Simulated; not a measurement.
# Mo8C3: a short molecular-dynamics run, part 2 of 2

Aim: set Mo8C3 (a defect cell, 11 atoms, not relaxed) in motion for 20 steps of 0.5 fs at constant energy, with velocities drawn for 100 K, and see how temperature, energy and positions respond.

DFT PBEsol, plane waves, PAW, scalar-relativistic, no spin polarisation. Earlier steps stand in the parts before.

## Step 5: Frames from the trajectory

Extended XYZ, with forces in eV/Å:

```xyz
11
Lattice="4.608 0.007 0.025 0.009 5.852 -0.003 0.027 -0.003 5.030" Properties=species:S:1:pos:R:3:forces:R:3 pbc="T T T" time_fs=1.0 T=99 dE=0.0009
C     2.344    0.786    3.734   -0.976   -1.220    0.317
C     4.517    3.682    3.753    1.372   -0.602    1.666
C     2.350    5.158    1.147   -1.359    0.126    2.386
Mo    1.087    0.709    0.370   -0.442    0.784    0.824
Mo    1.180    2.241    2.999   -0.162   -0.236   -2.156
Mo    3.461    2.176    4.644    0.345    1.627    1.330
Mo    3.517    0.668    2.137    0.887    1.393   -0.838
Mo    3.537    5.228    4.653    0.779   -1.137   -1.514
Mo    3.387    3.688    2.158    0.348   -1.723   -1.597
Mo    1.219    3.618    0.427   -1.554   -0.764   -0.388
Mo    1.143    5.050    2.890    0.765    1.750   -0.030
11
Lattice="4.608 0.007 0.025 0.009 5.852 -0.003 0.027 -0.003 5.030" Properties=species:S:1:pos:R:3:forces:R:3 pbc="T T T" time_fs=2.5 T=118 dE=-0.0227
C     2.340    0.784    3.723   -0.931   -1.166    0.547
C     4.514    3.681    3.761    1.408   -0.566    1.517
C     2.350    5.158    1.148   -1.339    0.095    2.303
Mo    1.087    0.709    0.372   -0.416    0.784    0.735
Mo    1.178    2.243    2.999   -0.148   -0.233   -2.161
Mo    3.459    2.175    4.645    0.282    1.538    1.280
Mo    3.519    0.666    2.136    0.911    1.409   -0.879
Mo    3.537    5.229    4.652    0.711   -1.108   -1.461
Mo    3.389    3.688    2.157    0.360   -1.712   -1.537
Mo    1.219    3.617    0.427   -1.527   -0.723   -0.345
Mo    1.144    5.050    2.890    0.690    1.683    0.000
11
Lattice="4.608 0.007 0.025 0.009 5.852 -0.003 0.027 -0.003 5.030" Properties=species:S:1:pos:R:3:forces:R:3 pbc="T T T" time_fs=4.0 T=156 dE=-0.0724
C     2.335    0.780    3.713   -0.853   -1.063    0.759
C     4.514    3.679    3.772    1.393   -0.510    1.306
C     2.348    5.158    1.154   -1.247    0.064    2.102
Mo    1.087    0.710    0.375   -0.397    0.777    0.651
Mo    1.176    2.245    2.998   -0.117   -0.244   -2.162
Mo    3.457    2.176    4.647    0.198    1.421    1.220
Mo    3.520    0.666    2.135    0.920    1.423   -0.894
Mo    3.537    5.231    4.650    0.591   -1.093   -1.324
Mo    3.391    3.687    2.156    0.407   -1.696   -1.433
Mo    1.218    3.615    0.426   -1.477   -0.676   -0.281
Mo    1.145    5.050    2.889    0.580    1.596    0.056
11
Lattice="4.608 0.007 0.025 0.009 5.852 -0.003 0.027 -0.003 5.030" Properties=species:S:1:pos:R:3:forces:R:3 pbc="T T T" time_fs=5.0 T=190 dE=-0.1164
C     2.330    0.776    3.708   -0.782   -0.968    0.884
C     4.515    3.677    3.780    1.356   -0.464    1.136
C     2.345    5.158    1.161   -1.149    0.043    1.909
Mo    1.087    0.710    0.376   -0.388    0.770    0.598
Mo    1.175    2.246    2.997   -0.085   -0.259   -2.159
Mo    3.456    2.176    4.649    0.133    1.331    1.176
Mo    3.521    0.665    2.135    0.915    1.432   -0.890
Mo    3.538    5.232    4.649    0.488   -1.090   -1.193
Mo    3.393    3.686    2.155    0.454   -1.683   -1.343
Mo    1.218    3.614    0.425   -1.431   -0.641   -0.226
Mo    1.146    5.050    2.889    0.489    1.529    0.108
11
Lattice="4.608 0.007 0.025 0.009 5.852 -0.003 0.027 -0.003 5.030" Properties=species:S:1:pos:R:3:forces:R:3 pbc="T T T" time_fs=6.0 T=228 dE=-0.1657
C     2.325    0.772    3.703   -0.698   -0.855    0.994
C     4.517    3.675    3.790    1.299   -0.411    0.947
C     2.341    5.158    1.168   -1.025    0.022    1.675
Mo    1.087    0.711    0.378   -0.383    0.761    0.548
Mo    1.174    2.247    2.997   -0.047   -0.281   -2.153
Mo    3.455    2.176    4.650    0.064    1.234    1.130
Mo    3.523    0.665    2.134    0.900    1.440   -0.873
Mo    3.538    5.233    4.648    0.371   -1.094   -1.036
Mo    3.394    3.685    2.153    0.509   -1.668   -1.240
Mo    1.217    3.612    0.425   -1.375   -0.605   -0.161
Mo    1.147    5.051    2.889    0.385    1.456    0.171
11
Lattice="4.608 0.007 0.025 0.009 5.852 -0.003 0.027 -0.003 5.030" Properties=species:S:1:pos:R:3:forces:R:3 pbc="T T T" time_fs=7.5 T=287 dE=-0.2425
C     2.316    0.764    3.697   -0.551   -0.654    1.126
C     4.522    3.671    3.805    1.178   -0.320    0.635
C     2.334    5.159    1.182   -0.803   -0.010    1.263
Mo    1.087    0.712    0.380   -0.381    0.742    0.480
Mo    1.172    2.249    2.995    0.023   -0.328   -2.139
Mo    3.453    2.177    4.653   -0.044    1.082    1.060
Mo    3.525    0.665    2.133    0.858    1.451   -0.825
Mo    3.539    5.234    4.645    0.182   -1.109   -0.768
Mo    3.396    3.683    2.152    0.602   -1.642   -1.070
Mo    1.215    3.610    0.424   -1.271   -0.547   -0.046
Mo    1.148    5.052    2.889    0.205    1.335    0.285
11
Lattice="4.608 0.007 0.025 0.009 5.852 -0.003 0.027 -0.003 5.030" Properties=species:S:1:pos:R:3:forces:R:3 pbc="T T T" time_fs=9.0 T=342 dE=-0.3135
C     2.306    0.755    3.693   -0.380   -0.422    1.215
C     4.530    3.667    3.822    1.020   -0.221    0.301
C     2.325    5.159    1.199   -0.547   -0.042    0.799
Mo    1.087    0.713    0.383   -0.385    0.720    0.421
Mo    1.170    2.251    2.993    0.105   -0.391   -2.118
Mo    3.452    2.178    4.655   -0.151    0.926    0.989
Mo    3.527    0.665    2.132    0.793    1.461   -0.751
Mo    3.539    5.234    4.643   -0.012   -1.134   -0.478
Mo    3.399    3.681    2.149    0.698   -1.613   -0.893
Mo    1.214    3.608    0.423   -1.142   -0.487    0.091
Mo    1.150    5.054    2.889    0.001    1.204    0.423
11
Lattice="4.608 0.007 0.025 0.009 5.852 -0.003 0.027 -0.003 5.030" Properties=species:S:1:pos:R:3:forces:R:3 pbc="T T T" time_fs=10.0 T=373 dE=-0.3533
C     2.299    0.748    3.691   -0.256   -0.255    1.249
C     4.536    3.663    3.833    0.897   -0.151    0.072
C     2.319    5.159    1.210   -0.366   -0.064    0.474
Mo    1.087    0.713    0.385   -0.390    0.703    0.388
Mo    1.169    2.252    2.991    0.165   -0.442   -2.098
Mo    3.451    2.179    4.657   -0.219    0.823    0.942
Mo    3.529    0.665    2.131    0.737    1.466   -0.690
Mo    3.540    5.234    4.641   -0.136   -1.155   -0.284
Mo    3.400    3.679    2.148    0.759   -1.592   -0.775
Mo    1.212    3.606    0.422   -1.044   -0.447    0.195
Mo    1.151    5.055    2.888   -0.146    1.114    0.526
```

## Step 6: What came out

The summary covers parts 1 to 2.

```
                             quantity                          value
                               length             20 steps of 0.5 fs
     temperature, first and last step                  100 and 373 K
             temperature, second half  mean 285 K, from 190 to 373 K
        potential energy, second half    -22 meV/atom from the start
   largest change of the total energy                  0.03 meV/atom
mean square displacement, second half           C 0.003, Mo 0.000 Å²
```

In words: The temperature starts at 100 K and averages 285 K in the second half, where it still rises, from 190 to 373 K; the start was no minimum (force components up to 2.4 eV/Å), and the potential energy that it sheds (22 meV/atom) turns into motion. The total energy strays from its start by at most 0.03 meV/atom, 0.1 % of the mean kinetic energy, which is good for a step of 0.5 fs. The farthest move is 0.09 Å, against a mean nearest distance of 2.0 Å at the start: no atom has changed site so far. Averages from a run of 10 fs with 11 atoms are rough. The k-mesh is coarse.

The run behind this (11 atoms in its input) took 90 s of wall time on 2 threads of Arm Neoverse V1. Command: `dft run input.yaml --threads 2 --pin off --max-ram 2560MiB --backend cpu --events-out ev --progress --plain --runs-dir out`. The host was shared, so the time is rough. The program was a development build.
